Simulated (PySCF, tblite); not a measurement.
# C₆H₁₃B₂NS: geometry, infrared bands and NMR shifts, part 2 of 2

tblite 0.8.0 and PySCF 2.14.0. Atoms count from 0. The steps go on from the part before.

## 3. Vibrational analysis with GFN2-xTB

Job settings and geometry (Å):

```
{"job": {"kind": "ir", "xc": "GFN2-xTB", "basis": "xTB"}, "charge": 0, "multiplicity": 1}
B     -0.705627     2.306265     1.022097
N      0.257147     1.408556     0.528853
B      0.202591     0.555452    -0.608368
C     -1.087950     0.468337    -1.543552
C     -2.170101    -0.199270    -0.837181
C     -3.039740    -0.762638    -0.235040
C     -4.112776    -1.436489     0.468461
S      1.575359    -0.510311    -1.061977
C      2.870962    -0.237682     0.222259
C      4.071358    -1.120405    -0.064287
H     -0.464840     2.898823     2.004332
H     -1.712620     2.452536     0.450959
H      1.105955     1.354410     1.076704
H     -0.880833    -0.093845    -2.459067
H     -1.435955     1.462495    -1.836455
H     -4.836804    -1.834512    -0.242968
H     -4.620592    -0.738280     1.134254
H     -3.712727    -2.260140     1.060436
H      2.434315    -0.484573     1.191025
H      3.153636     0.815570     0.195216
H      3.777970    -2.167068    -0.062548
H      4.490202    -0.883068    -1.038921
H      4.836316    -0.967178     0.694617
```

Log:

```text
mode    cm-1     km/mol
  1      19.6      0.10
  2      24.9      0.00
  3      45.5      0.64
  4      65.6      1.26
  5      98.3      4.72
  6     118.3      2.25
  7     122.8      0.13
  8     187.2      0.48
  9     209.0      1.46
 10     223.4      0.22
 11     252.6      5.81
 12     265.6      2.10
 13     279.3      1.25
 14     294.4      0.11
 15     300.6      0.04
 16     352.7      1.91
 17     409.5      1.69
 18     495.3     21.43
 19     635.8     32.42
 20     683.1      5.89
 21     777.2     16.42
 22     793.6     40.02
 23     805.3     14.26
 24     811.6      7.39
 25     854.6    145.51
 26     923.8      7.46
 27     978.0    158.02
 28    1014.9      2.38
 29    1022.6      1.25
 30    1027.7     21.87
 31    1029.7      4.02
 32    1084.6      0.85
 33    1113.0     32.44
 34    1130.1      2.02
 35    1195.3     23.03
 36    1235.1      0.36
 37    1238.1      7.66
 38    1243.1    155.61
 39    1249.6     15.93
 40    1284.3     35.49
 41    1377.1    626.05
 42    1392.3      1.67
 43    1405.6      3.97
 44    1445.3      6.60
 45    1455.0      5.51
 46    1463.5      3.64
 47    1464.0      3.92
 48    1482.1      5.77
 49    1495.0      3.30
 50    2418.0      1.53
 51    2618.5    185.88
 52    2681.9    130.43
 53    2946.4     32.94
 54    2960.9     33.77
 55    2965.3     20.26
 56    2969.1     10.97
 57    2993.0     31.41
 58    2994.4     30.43
 59    3003.6     40.36
 60    3024.0     36.20
 61    3046.7     21.52
 62    3050.2     11.36
 63    3415.7      1.38
```

The strongest bands and the atoms that carry them (share of the mass-weighted mode):

```
cm⁻¹  km/mol                         atoms
 794    40.0  H12 34 %, H18 14 %, H19 14 %
 855   145.5   H10 37 %, H11 35 %, B0 26 %
 978   158.0              B2 50 %, C3 11 %
1243   155.6    C3 20 %, B2 14 %, H10 13 %
1377   626.0    N1 45 %, H12 20 %, B0 18 %
2618   185.9                      H10 87 %
2682   130.4                      H11 85 %
3004    40.4  H16 37 %, H15 34 %, H17 27 %
```

## 4. Nuclear shieldings: PBE0/pcSseg-1

Settings changed since step 3:

```diff
@@ -1,2 +1,2 @@
-{"job": {"kind": "ir", "xc": "GFN2-xTB", "basis": "xTB"}, "charge": 0, "multiplicity": 1}
+{"job": {"kind": "nmr", "xc": "PBE0", "basis": "pcSseg-1"}, "charge": 0, "multiplicity": 1}
 B     -0.705627     2.306265     1.022097
```

Method: GIAO PBE0/pcSseg-1 NMR shielding, non-relativistic, gas phase.

Log:

```text
coarse grid: 19440 points
cycle   1  E = -738.3957611422  dE =  1.074e+00  |g| = 5.059e-01  |ddm| = 4.628e+00
cycle   2  E = -738.4023421316  dE = -6.581e-03  |g| = 5.073e-01  |ddm| = 1.241e+00
cycle   3  E = -738.4639651757  dE = -6.162e-02  |g| = 8.528e-02  |ddm| = 5.519e-01
cycle   4  E = -738.4652487803  dE = -1.284e-03  |g| = 3.915e-02  |ddm| = 9.263e-02
cycle   5  E = -738.4655605519  dE = -3.118e-04  |g| = 1.347e-02  |ddm| = 3.968e-02
cycle   6  E = -738.4655978034  dE = -3.725e-05  |g| = 6.218e-03  |ddm| = 1.513e-02
cycle   7  E = -738.4656068162  dE = -9.013e-06  |g| = 1.143e-03  |ddm| = 5.140e-03
final grid: 182240 points
cycle   8  E = -738.5238385600  dE = -6.330e-05  |g| = 1.124e-02  |ddm| = 5.894e-02
cycle   9  E = -738.5238213014  dE =  1.726e-05  |g| = 1.415e-02  |ddm| = 2.147e-02
cycle  10  E = -738.5238687053  dE = -4.740e-05  |g| = 2.027e-03  |ddm| = 1.203e-02
cycle  11  E = -738.5238696409  dE = -9.356e-07  |g| = 5.395e-04  |ddm| = 1.940e-03
cycle  12  E = -738.5238697013  dE = -6.044e-08  |g| = 2.447e-04  |ddm| = 6.362e-04
cycle  13  E = -738.5238697153  dE = -1.397e-08  |g| = 4.648e-05  |ddm| = 2.101e-04
cycle  14  E = -738.5238697158  dE = -5.014e-10  |g| = 1.460e-05  |ddm| = 6.111e-05
converged SCF energy = -738.5238697158

GIAO shielding tensors (ppm)
atom      isotropic    diamagn.    paramagn.     s11        s22        s33       span
  0 B       54.648     197.028    -142.379     11.406     29.415    123.124    111.718
  1 N       95.394     325.901    -230.507    -58.383    101.302    243.264    301.647
  2 B       52.184     194.636    -142.453      9.291     41.922    105.338     96.047
  3 C      176.200     255.146     -78.946    163.157    175.085    190.358     27.201
  4 C      102.974     264.457    -161.483     13.059     22.527    273.335    260.275
  5 C      105.629     271.177    -165.548     21.658     26.149    269.079    247.422
  6 C      181.969     254.213     -72.243    174.519    174.727    196.662     22.142
  7 S      482.942    1063.199    -580.257    336.521    465.131    647.175    310.654
  8 C      158.461     257.328     -98.867    142.124    159.978    173.281     31.157
  9 C      171.053     244.138     -73.086    158.695    166.476    187.988     29.293
 10 H       26.411      30.862      -4.452     24.786     26.537     27.909      3.123
 11 H       26.102      32.622      -6.519     23.116     25.856     29.335      6.220
 12 H       24.986      35.833     -10.847     19.205     25.766     29.988     10.783
 13 H       29.576      30.895      -1.319     24.955     29.383     34.391      9.437
 14 H       29.314      29.678      -0.364     25.275     27.446     35.221      9.946
 15 H       29.778      25.567       4.211     24.436     27.827     37.070     12.634
 16 H       29.841      29.491       0.350     24.497     28.353     36.675     12.179
 17 H       29.863      32.972      -3.109     24.460     28.631     36.498     12.039
 18 H       29.064      36.286      -7.222     23.184     29.595     34.415     11.230
 19 H       29.076      33.765      -4.690     23.172     29.341     34.714     11.542
 20 H       30.277      29.085       1.192     25.615     28.854     36.363     10.748
 21 H       30.303      27.967       2.335     25.701     28.627     36.580     10.879
 22 H       30.235      26.191       4.044     25.059     27.372     38.275     13.216
```

It took 68 s on 1 thread of Arm Neoverse V2, shared host; peak memory 1.1 GiB.

Shifts follow as δ = σ(reference) − σ, with reference shieldings (ppm) from runs at the same level and on the same kind of geometry: 1H TMS 31.72, 13C TMS 186.9, 15N NH3 267.7, 11B BF3·OEt2 100.1, 33S CS2 504. The references are single molecules in the gas phase, so shifts against H2O, NH3, PH3, H3PO4 or CFCl3 are not on the usual liquid scales and can be off by tens of ppm. Atoms listed in one row are averaged.

```
        atoms                                    environment  σ (ppm)  δ (ppm)  δ scaled to CDCl3
           C4                                  alkyne carbon    103.0     84.0               80.0
           C5                                  alkyne carbon    105.6     81.3               77.4
           C8                            sp3 CH2 bonded to S    158.5     28.5               21.5
           C9                                  methyl carbon    171.1     15.9               13.6
           C3                propargylic sp3 CH2 bonded to B    176.2     10.7                8.6
           C6                      propargylic methyl carbon    182.0      5.0                2.9
          H12           hydrogen on a nitrogen bonded to 2 B    24.99     6.73                  –
     H10, H11                hydrogen on a boron bonded to N    26.26     5.46                  –
     H18, H19             hydrogen on an sp3 CH2 bonded to S    29.07     2.65               2.60
     H13, H14  hydrogen on a propargylic sp3 CH2 bonded to B    29.45     2.27               2.25
H15, H16, H17        hydrogen on a propargylic methyl carbon    29.83     1.89               1.89
H20, H21, H22                    hydrogen on a methyl carbon    30.27     1.45               1.47
           B2                        boron bonded to C, N, S     52.2     47.9                  –
           B0                         boron bonded to N, 2 H     54.6     45.4                  –
           N1                      nitrogen bonded to 2 B, H     95.4    172.3                  –
           S7                          sulfur bonded to C, B      483       21                  –
```

The scaled column applies a straight-line fit of computed shieldings to shifts measured in CDCl3, with any fitted terms for Cl, Br or S neighbours (root-mean-square error 0.16 ppm for H, 1.9 ppm for C).

Charges from the same density, by scheme (e):

```
atoms  Mulliken    IAO  Hirshfeld  ESP fit
   B0      0.13   0.04       0.14     0.22
   N1     -0.51  -0.42      -0.21    -0.27
   B2      0.57   0.17       0.16     0.28
   C3     -0.35  -0.41      -0.13    -0.47
   C4     -0.06  -0.06      -0.06    -0.14
   C5     -0.39  -0.07      -0.07     0.07
   C6     -0.20  -0.43      -0.10    -0.50
   S7     -0.18   0.07      -0.03    -0.31
   C8     -0.45  -0.33      -0.06     0.15
   C9     -0.23  -0.42      -0.12    -0.45
```

Mayer bond orders: B0–N1 1.26, N1–B2 1.13, B2–C3 0.93, C3–C4 1.13, C4–C5 2.64, C5–C6 1.24, B2–S7 1.16, S7–C8 1.00, C8–C9 1.05.

Orbitals, density, ELF and potential are computed afterwards from the orbital file.

Frontier orbitals at PBE0/pcSseg-1, with the share of their density that lies nearest to each atom:

```
orbital  energy (eV)                                     lies on
   HOMO        -6.86                      C4, C5 about 37 % each
   LUMO        -0.94  B0 33 %; B2 25 %; H10, H11 about 10 % each
```

ELF in a plane through or near 7 of the atoms.

Ten even steps from '0' (0.00) to '9' (1.00):
```
0000000000000000000000000000
0000000000000000000000000000
0000000000000121000000000000
0000000000000686100000000000
0000000000000587443000000000
0000000000000331799400000000
0000000110187780898200000000
0000003992199286330000000000
0000003997036783001100000000
0000101776201551035520220000
0004885812412100377664640000
0004882764245200376593630000
0001355820156300255573995000
0000059970045100011126998100
0000059960000000000001671000
0000003300000000000000000000
0000000000000000000000000000
0000000000000000000000000000
0000000000000000000000000000
0000000000000000000000000000
```
The map spans 14.9 Å across and 11.8 Å up, centred on the molecule. Atoms in the plane (x, y in Å): B0 (0.7, 2.5), N1 (-0.3, 1.5), C8 (-2.9, -0.2), C9 (-4.1, -1.1), H12 (-1.1, 1.6), H15 (4.8, -1.8), H20 (-3.8, -2.1).

On the surface of density 0.002 e/bohr³ the electrostatic potential runs from -1.09 V near C4 to 1.57 V near H12.

## 5. Summary of results

The summary covers parts 1 to 2.

| quantity | value |
| --- | --- |
| strongest single infrared mode (GFN2-xTB) | 1377 cm⁻¹, 626 km/mol |
| zero-point energy (GFN2-xTB) | 114.3 kcal/mol |
| 13C shifts against TMS (PBE0/pcSseg-1) | 84.0, 81.3, 28.5, 15.9, 10.7, 5.0 ppm |
| 1H shifts against TMS (PBE0/pcSseg-1, means over atoms taken as alike) | 6.73, 5.46, 2.65, 2.27, 1.89, 1.45 ppm |
| 11B shifts against BF3·OEt2 (PBE0/pcSseg-1) | 47.9, 45.4 ppm |
| 15N shifts against NH3 (PBE0/pcSseg-1) | 172.3 ppm |
| 33S shifts against CS2 (PBE0/pcSseg-1) | 21 ppm |
| surface potential, least and greatest | -1.09 V and 1.57 V |

What this shows: Relaxing lowered the energy by 1.901 eV in 276 steps; the close pair that moved most is B0–N1, from 1.527 to 1.406 Å. All 63 modes are real, so the xTB geometry is a minimum. The strongest single mode, at 1377 cm⁻¹, has its largest shares on N1, H12 and B0 (the list is cut at 3 atoms). Unscaled tight-binding wavenumbers are off by several per cent, some by more. Its intensities can rank the bands wrongly. By nearest atom (PBE0/pcSseg-1), the HOMO sits on C4, C5 about 37 % each and the LUMO on B0 33 %; B2 25 %.
